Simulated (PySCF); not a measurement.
# C₅H₆O₂S₂: runs on many settings, part 2 of 2

PySCF 2.14.0. Atoms count from 0. Earlier steps stand in the parts before.

## (6) Spin-spin couplings: WP04/pcSseg-1

Job settings and geometry (Å):

```
{"job": {"kind": "j", "xc": "WP04", "basis": "pcSseg-1", "scf": {"aux": "def2-qzvpp-jkfit"}}, "charge": 0, "multiplicity": 1}
C     -2.105984     0.665176     0.278313
S     -1.224925    -0.786507    -0.367070
O     -1.591572    -1.931565     0.418464
O     -1.413069    -0.840210    -1.789628
C      0.479593    -0.392756    -0.027960
C      1.262573     0.454370    -0.843756
C      2.516523     0.613958    -0.350937
S      2.754616    -0.269665     1.107591
C      1.146069    -0.859221     1.058149
H     -3.164648     0.510493     0.111164
H     -1.894090     0.740907     1.336850
H     -1.759990     1.538555    -0.258939
H      0.894726     0.892723    -1.752380
H      3.322489     1.194498    -0.753137
H      0.773274    -1.522766     1.811365
```

With the program's defaults for keys left out, this is: WP04/pcSseg-1 indirect spin-spin coupling, non-relativistic, gas phase.

Log:

```text
final grid: 134184 points
cycle   1  E = -1155.7058605371  dE =  2.231e+00  |g| = 1.563e+00  |ddm| = 4.180e+00
cycle   2  E = -1154.1194730464  dE =  1.586e+00  |g| = 3.208e+00  |ddm| = 4.939e+00
cycle   3  E = -1156.0926500683  dE = -1.973e+00  |g| = 4.403e-01  |ddm| = 4.224e+00
cycle   4  E = -1156.1244153805  dE = -3.177e-02  |g| = 2.595e-01  |ddm| = 6.768e-01
cycle   5  E = -1156.1396819725  dE = -1.527e-02  |g| = 1.013e-01  |ddm| = 3.456e-01
cycle   6  E = -1156.1423711712  dE = -2.689e-03  |g| = 2.362e-02  |ddm| = 1.159e-01
cycle   7  E = -1156.1424895241  dE = -1.184e-04  |g| = 8.199e-03  |ddm| = 2.549e-02
cycle   8  E = -1156.1425032094  dE = -1.369e-05  |g| = 3.258e-03  |ddm| = 9.295e-03
cycle   9  E = -1156.1425055390  dE = -2.330e-06  |g| = 8.984e-04  |ddm| = 3.440e-03
cycle  10  E = -1156.1425057050  dE = -1.660e-07  |g| = 2.888e-04  |ddm| = 8.816e-04
cycle  11  E = -1156.1425057210  dE = -1.597e-08  |g| = 1.521e-04  |ddm| = 3.962e-04
cycle  12  E = -1156.1425057260  dE = -5.044e-09  |g| = 1.626e-05  |ddm| = 1.565e-04
cycle  13  E = -1156.1425057260  dE = -3.183e-12  |g| = 1.547e-05  |ddm| = 2.807e-05
converged SCF energy = -1156.1425057260

Indirect spin-spin couplings (Hz)
  i      j    bonds     total        FC       PSO       DSO        SD
  0 C    9 H    1    161.961   160.270     0.895     0.797         -
  0 C   10 H    1    158.976   157.224     0.931     0.822         -
  0 C   11 H    1    158.514   156.745     0.946     0.824         -
  1 S    9 H    2     -2.667    -2.649    -0.053     0.035         -
  1 S   10 H    2     -1.389    -1.388    -0.045     0.044         -
  1 S   11 H    2     -1.347    -1.352    -0.037     0.043         -
  1 S   12 H    3      0.298     0.297    -0.051     0.052         -
  1 S   13 H    4      0.378     0.378     0.069    -0.070         -
  1 S   14 H    3      1.016     1.020    -0.045     0.041         -
  2 O    9 H    3      0.337     0.212     0.066     0.059         -
  2 O   10 H    3     -0.008     0.031    -0.049     0.009         -
  2 O   11 H    3     -1.005    -1.492     0.110     0.378         -
  2 O   12 H    4      0.214     0.018    -0.063     0.259         -
  2 O   14 H    4     -0.230    -0.065     0.066    -0.231         -
  3 O    9 H    3      0.351     0.221     0.072     0.058         -
  3 O   10 H    3     -0.943    -1.438     0.115     0.380         -
  3 O   11 H    3     -0.011     0.025    -0.049     0.013         -
  3 O   12 H    4     -0.228    -0.068     0.034    -0.193         -
  3 O   14 H    4      0.166     0.039    -0.111     0.238         -
  4 C    9 H    3      2.425     2.590     0.208    -0.374         -
  4 C   10 H    3     -1.160    -1.263    -0.162     0.264         -
  4 C   11 H    3     -1.185    -1.261    -0.183     0.259         -
  4 C   12 H    2     -0.713    -0.017    -0.639    -0.057         -
  4 C   13 H    3      9.025     9.127     0.320    -0.422         -
  4 C   14 H    2     -3.487    -2.386    -0.945    -0.156         -
  5 C    9 H    4      0.191     0.258     0.183    -0.251         -
  5 C   11 H    4      0.205     0.114    -0.217     0.308         -
  5 C   12 H    1    179.925   178.508     0.359     1.058         -
  5 C   13 H    2     -0.773     0.438    -0.814    -0.398         -
  5 C   14 H    3      6.397     6.576     0.306    -0.484         -
  6 C    9 H    5     -0.306    -0.247     0.199    -0.258         -
  6 C   12 H    2      1.272     2.533    -0.932    -0.330         -
  6 C   13 H    1    196.374   195.284     0.125     0.964         -
  6 C   14 H    3      2.808     3.133     0.206    -0.532         -
  7 S   12 H    3      1.751     1.781     0.112    -0.142         -
  7 S   13 H    2      7.288     8.453    -1.082    -0.083         -
  7 S   14 H    2      6.941     8.172    -1.157    -0.074         -
  8 C    9 H    4      0.937     0.999     0.212    -0.274         -
  8 C   12 H    3      6.733     6.814     0.384    -0.465         -
  8 C   13 H    3      1.988     2.356     0.168    -0.536         -
  8 C   14 H    1    200.439   199.442    -0.128     1.125         -
  9 H   10 H    2    -14.377   -14.541     2.581    -2.418         -
  9 H   11 H    2    -14.442   -14.610     2.576    -2.408         -
  9 H   12 H    5     -0.301    -0.117     0.571    -0.755         -
  9 H   14 H    5     -0.598    -0.358     0.675    -0.915         -
 10 H   11 H    2    -12.772   -12.952     2.598    -2.419         -
 10 H   13 H    6     -0.159    -0.009     0.551    -0.701         -
 10 H   14 H    5      0.199    -0.019    -0.571     0.789         -
 11 H   12 H    5      0.386     0.017    -1.120     1.489         -
 11 H   14 H    5     -0.230    -0.026     0.689    -0.893         -
 12 H   13 H    3      4.491     4.619     0.633    -0.760         -
 12 H   14 H    4      0.312     0.678     1.682    -2.048         -
 13 H   14 H    4      2.217     2.802     1.656    -2.241         -
```

It took 30 s on 1 thread of Arm Neoverse V1, shared host; peak memory 0.9 GiB.

The basis is not made for couplings: without tight functions at the nuclei these values are rough.

This run: J(C8,H14) 200.4 Hz, J(C6,H13) 196.4 Hz, J(C5,H12) 179.9 Hz (means over like pairs).

## (7) Side by side: spin-spin couplings

Couplings (Hz), each a mean over the pairs like the one named, with basis size and wall time:

| run | C8–H14 | C6–H13 | C5–H12 | C0–H9 | H9–H10 | C4–H13 | C8–H12 | functions | time |
| --- | --- | --- | --- | --- | --- | --- | --- | --- | --- |
| B3LYP/def2-SVPD | 241.9 | 238.3 | 220.8 | 179.5 | -11.9 | 10.9 | 9.6 | 248 | 43 s |
| PBE0/def2-SVPD | 237.5 | 234.5 | 216.8 | 174.6 | -13.1 | 11.8 | 10.1 | 248 | 44 s |
| WP04/pcSseg-1 | 200.4 | 196.4 | 179.9 | 159.8 | -13.9 | 9.0 | 6.7 | 197 | 30 s |

## (8) Run by run: NMR shifts

Shifts (ppm) of some atoms, chosen among heavy atoms and hydrogens apart, means over like atoms, with basis size and wall time:

| run | C4 | C8 | C6 | C5 | H14 | H9 | O2 | functions | time |
| --- | --- | --- | --- | --- | --- | --- | --- | --- | --- |
| BHandHLYP/6-31++G** | 141.9 | 136.3 | 129.9 | 121.5 | 8.18 | 2.61 | 172.5 | 206 | 48 s |
| PBE0/pcSseg-0 | 153.8 | 149.7 | 146.2 | 134.0 | 7.63 | 3.22 | 222.0 | 101 | 13 s |

## (9) What came out

The summary covers parts 1 to 2.

| quantity | value |
| --- | --- |
| largest coupling of the table (B3LYP/def2-SVPD) | ¹J(C,H) C8–H14, 241.9 Hz |
| ¹³C shifts against TMS (BHandHLYP/6-31++G**) | 141.9, 136.3, 129.9, 121.5, 47.5 ppm |
| ¹H shifts against TMS (BHandHLYP/6-31++G**, means over atoms taken as alike) | 8.18, 7.63, 7.45, 2.61 ppm |
| ¹⁷O shifts against H2O (BHandHLYP/6-31++G**, means over atoms taken as alike) | 172.5 ppm |
| shieldings of S (BHandHLYP/6-31++G**) | S1 278.7, S7 338.0 ppm |
| range of J(C8,H14), mean over like pairs | 200.4 to 241.9 Hz |
| range of the shift of O2 | 172.5 to 222.0 ppm |

What this shows: Single values in the summary come from the first run of each kind that ended normally (B3LYP/def2-SVPD; BHandHLYP/6-31++G**), which need not be the best level. Of the pairs tabulated at B3LYP/def2-SVPD, C8–H14 couples most strongly (241.9 Hz; Fermi contact 241.1 Hz). Couplings across rotatable bonds belong to this one conformer; where others are populated, the observed values are averages. At BHandHLYP/6-31++G**: Shielding is most anisotropic at S1 (span 305 ppm, paramagnetic term -761 ppm). NICS(1)zz of -26 ppm above the planar ring from C4 marks a diatropic (aromatic) ring current. The coupling C8–H14, as a mean over pairs of its kind, runs from 200.4 Hz (WP04/pcSseg-1) to 241.9 Hz (B3LYP/def2-SVPD). Among the atoms with a shift in every run: Across the 2 runs the shift of O2 (with its like atoms) moves most, between 172.5 (BHandHLYP/6-31++G**) and 222.0 ppm (PBE0/pcSseg-0). Couplings from bases without tight functions are rough.
